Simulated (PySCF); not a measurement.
**C8H7N (indole) at 6 levels**

Wanted: a comparison of 6 runs (B3LYP/def2-SVP, BHLYP/def2-SVP, CAM-B3LYP/def2-SVP, M06-2X/def2-SVP, PBE0/def2-SVP, wB97X/def2-SVP) of C8H7N (indole). 

Program for the calculation: PySCF 2.14.0.

**1. The structure to begin with**

The species is C8H7N (16 atoms), meant as a singlet with charge 0. As SMILES, `c1ccc2[nH]ccc2c1`. The shape is that of a PBE0-D4/def2-TZVP optimisation.

Some bond lengths: C1–C2 1.402 Å, C2–C3 1.380 Å, C3–C4 1.391 Å, C4–N5 1.369 Å, N5–C6 1.371 Å, C6–C7 1.363 Å, C4–C8 1.414 Å, C7–C8 1.428 Å, C1–C9 1.379 Å, C8–C9 1.398 Å, C1–H10 1.084 Å, C2–H11 1.084 Å, C3–H12 1.084 Å, N5–H13 1.003 Å, C6–H14 1.079 Å, C7–H15 1.078 Å. Some angles: C1–C2–C3 121.2°, C2–C1–C9 121.2°, C2–C3–C4 117.4°, C3–C4–N5 130.4°, C3–C4–C8 122.3°, N5–C4–C8 107.2°, C4–N5–C6 109.4°, N5–C6–C7 109.6°, C6–C7–C8 106.9°, C4–C8–C7 106.8°.

**2. A single-point energy at B3LYP/def2-SVP (run 1)**

File run.py:

```python
from pyscf import gto, dft

molecule = gto.M(
    atom=[
    ('C', (0.424220, -1.415480, 1.622420)),
    ('C', (1.515560, -1.392190, 0.742560)),
    ('C', (1.516740, -0.582340, -0.375070)),
    ('C', (0.394390, 0.208840, -0.594260)),
    ('N', (0.115360, 1.095060, -1.599650)),
    ('C', (-1.124160, 1.642570, -1.391880)),
    ('C', (-1.668450, 1.124770, -0.255150)),
    ('C', (-0.717550, 0.202110, 0.278650)),
    ('C', (-0.687070, -0.629360, 1.401560)),
    ('H', (0.459110, -2.064220, 2.489940)),
    ('H', (2.374270, -2.021990, 0.944010)),
    ('H', (2.362100, -0.566170, -1.054030)),
    ('H', (0.721880, 1.311170, -2.368380)),
    ('H', (-1.525220, 2.368730, -2.081780)),
    ('H', (-2.635300, 1.373400, 0.152850)),
    ('H', (-1.525890, -0.654880, 2.088200)),
],
    max_memory=1860,
    spin=0,
    basis='def2-svp',
    verbose=3,
)

calc0 = dft.RKS(molecule)
calc0.xc = 'b3lyp'
calc0.grids.level = 5
calc0.conv_tol = 1e-10
calc0.kernel()
if not calc0.converged:
    calc0 = calc0.newton().run(calc0.mo_coeff, calc0.mo_occ)

e_final = calc0.e_tot
print('E = %.10f Eh' % e_final)
```

Run with:

```sh
$ OMP_NUM_THREADS=1 python run.py
```

Standard output:

```text
converged SCF energy = -363.561255668717
E = -363.5612556687 Eh
```

It took 74 s on 1 thread of Intel Xeon at 2.70GHz, shared host; peak memory 1.2 GiB.

**3. The energy at BHLYP/def2-SVP (run 2)**

File job.py:

```python
from pyscf import gto, dft

mol = gto.Mole()
mol.atom = '''
C      0.801660    -2.674870     3.065929
C      2.863993    -2.630858     1.403235
C      2.866223    -1.100463    -0.708780
C      0.745289     0.394650    -1.122989
N      0.217999     2.069363    -3.022900
C     -2.124355     3.104007    -2.630272
C     -3.152914     2.125507    -0.482164
C     -1.355973     0.381933     0.526572
C     -1.298374    -1.189318     2.648565
H      0.867592    -3.900810     4.705305
H      4.486720    -3.821007     1.783920
H      4.463722    -1.069906    -1.991828
H      1.364155     2.477752    -4.475590
H     -2.882248     4.476251    -3.933994
H     -4.979995     2.595350     0.288845
H     -2.883514    -1.237544     3.946126
'''
mol.max_memory = 1860
mol.basis = 'def2-svp'
mol.spin = 0
mol.verbose = 3
mol.unit = 'bohr'
mol.build()

calc0 = dft.RKS(mol, xc='bhandhlyp')
calc0.grids.level = 5
calc0.conv_tol = 1e-10
calc0.kernel()
if not calc0.converged:
    calc0 = calc0.newton().run(calc0.mo_coeff, calc0.mo_occ)

energy = calc0.e_tot
print('E(%s) = %.9f' % ('BHLYP', energy))
```

Run with:

```sh
$ OMP_NUM_THREADS=1 python job.py
```

Standard output:

```text
converged SCF energy = -363.335373952613
E(BHLYP) = -363.335373953
```

Run time: 76 s. Hardware: 1 thread of Intel Xeon at 2.70GHz, shared host; peak memory 1.2 GiB.

Run 3 isn't shown in full; the table further down has it.

**4. The energy at M06-2X/def2-SVP (run 4)**

File calc.py:

```python
from pyscf import gto, dft

mol = gto.M(
    atom='''
C        0.424220      -1.415480       1.622420
C        1.515560      -1.392190       0.742560
C        1.516740      -0.582340      -0.375070
C        0.394390       0.208840      -0.594260
N        0.115360       1.095060      -1.599650
C       -1.124160       1.642570      -1.391880
C       -1.668450       1.124770      -0.255150
C       -0.717550       0.202110       0.278650
C       -0.687070      -0.629360       1.401560
H        0.459110      -2.064220       2.489940
H        2.374270      -2.021990       0.944010
H        2.362100      -0.566170      -1.054030
H        0.721880       1.311170      -2.368380
H       -1.525220       2.368730      -2.081780
H       -2.635300       1.373400       0.152850
H       -1.525890      -0.654880       2.088200
''',
    basis='def2-svp',
    max_memory=1860,
    spin=0,
    verbose=3,
)

mf = dft.RKS(mol)
mf.xc = 'm06-2x'
mf.conv_tol = 1e-10
mf.grids.level = 5
mf.kernel()
if not mf.converged:
    mf = mf.newton().run(mf.mo_coeff, mf.mo_occ)

e_tot = mf.e_tot
print('E = %.10f Eh' % e_tot)
```

Run with:

```sh
$ OMP_NUM_THREADS=1 python calc.py
```

Standard output:

```text
converged SCF energy = -363.399820255368
E = -363.3998202554 Eh
```

Run time: 2.3 min. Hardware: 1 thread of Intel Xeon at 2.70GHz, shared host; peak memory 1.3 GiB.

Run 5 isn't shown in full; the table further down has it.

**5. The energy at wB97X/def2-SVP (run 6)**

Edit run.py of step 2 so:

```diff
@@ -2,4 +2,4 @@
 
-molecule = gto.M(
-    atom=[
+system = gto.Mole()
+system.atom = [
     ('C', (0.424220, -1.415480, 1.622420)),
@@ -20,18 +20,17 @@
     ('H', (-1.525890, -0.654880, 2.088200)),
-],
-    max_memory=1860,
-    spin=0,
-    basis='def2-svp',
-    verbose=3,
-)
+]
+system.max_memory = 1860
+system.basis = 'def2-svp'
+system.verbose = 3
+system.build()
 
-calc0 = dft.RKS(molecule)
-calc0.xc = 'b3lyp'
-calc0.grids.level = 5
-calc0.conv_tol = 1e-10
-calc0.kernel()
-if not calc0.converged:
-    calc0 = calc0.newton().run(calc0.mo_coeff, calc0.mo_occ)
+mf = dft.RKS(system)
+mf.xc = 'wb97x'
+mf.grids.level = 5
+mf.conv_tol = 1e-10
+mf.kernel()
+if not mf.converged:
+    mf = mf.newton().run(mf.mo_coeff, mf.mo_occ)
 
-e_final = calc0.e_tot
-print('E = %.10f Eh' % e_final)
+e_final = mf.e_tot
+print('E(%s) = %.9f' % ('WB97X', e_final))
```

Run with:

```sh
$ OMP_NUM_THREADS=1 python run.py
```

Standard output:

```text
converged SCF energy = -363.463272290539
E(WB97X) = -363.463272291
```

It took 2.4 min on 1 thread of Intel Xeon at 2.70GHz, shared host; peak memory 1.2 GiB.

**6. All runs side by side**

| run | level | energy (Eh) | dipole moment (D) | HOMO energy (eV) | LUMO energy (eV) | wall time |
| --- | --- | --- | --- | --- | --- | --- |
| 1 | B3LYP/def2-SVP | -363.561256 | 2.27 | -5.65 | -0.31 | 74 s |
| 2 | BHLYP/def2-SVP | -363.335374 | 2.22 | -6.65 | 0.86 | 76 s |
| 3 | CAM-B3LYP/def2-SVP | -363.355787 | 2.25 | -7.02 | 0.93 | 2.4 min |
| 4 | M06-2X/def2-SVP | -363.399820 | 2.25 | -6.93 | 0.60 | 2.3 min |
| 5 | PBE0/def2-SVP | -363.139540 | 2.27 | -5.92 | -0.20 | 70 s |
| 6 | wB97X/def2-SVP | -363.463272 | 2.24 | -8.00 | 1.81 | 2.4 min |

**7. What came out**

| quantity | value |
| --- | --- |
| run 6: total energy | -363.46327 Eh |
| run 6: dipole moment | 2.24 D |
| run 6: HOMO energy | -8.00 eV |
| run 6: LUMO energy | 1.81 eV |
| run 6: HOMO–LUMO gap | 9.81 eV |

In words: The dipole moment (its size) runs from 2.22 D (BHLYP/def2-SVP) to 2.27 D (PBE0/def2-SVP). The HOMO–LUMO gap runs from 5.34 eV (B3LYP/def2-SVP) to 9.81 eV (wB97X/def2-SVP). Totals of different functionals can't be ranked against each other. All runs together took 11 min, the longest 2.4 min.
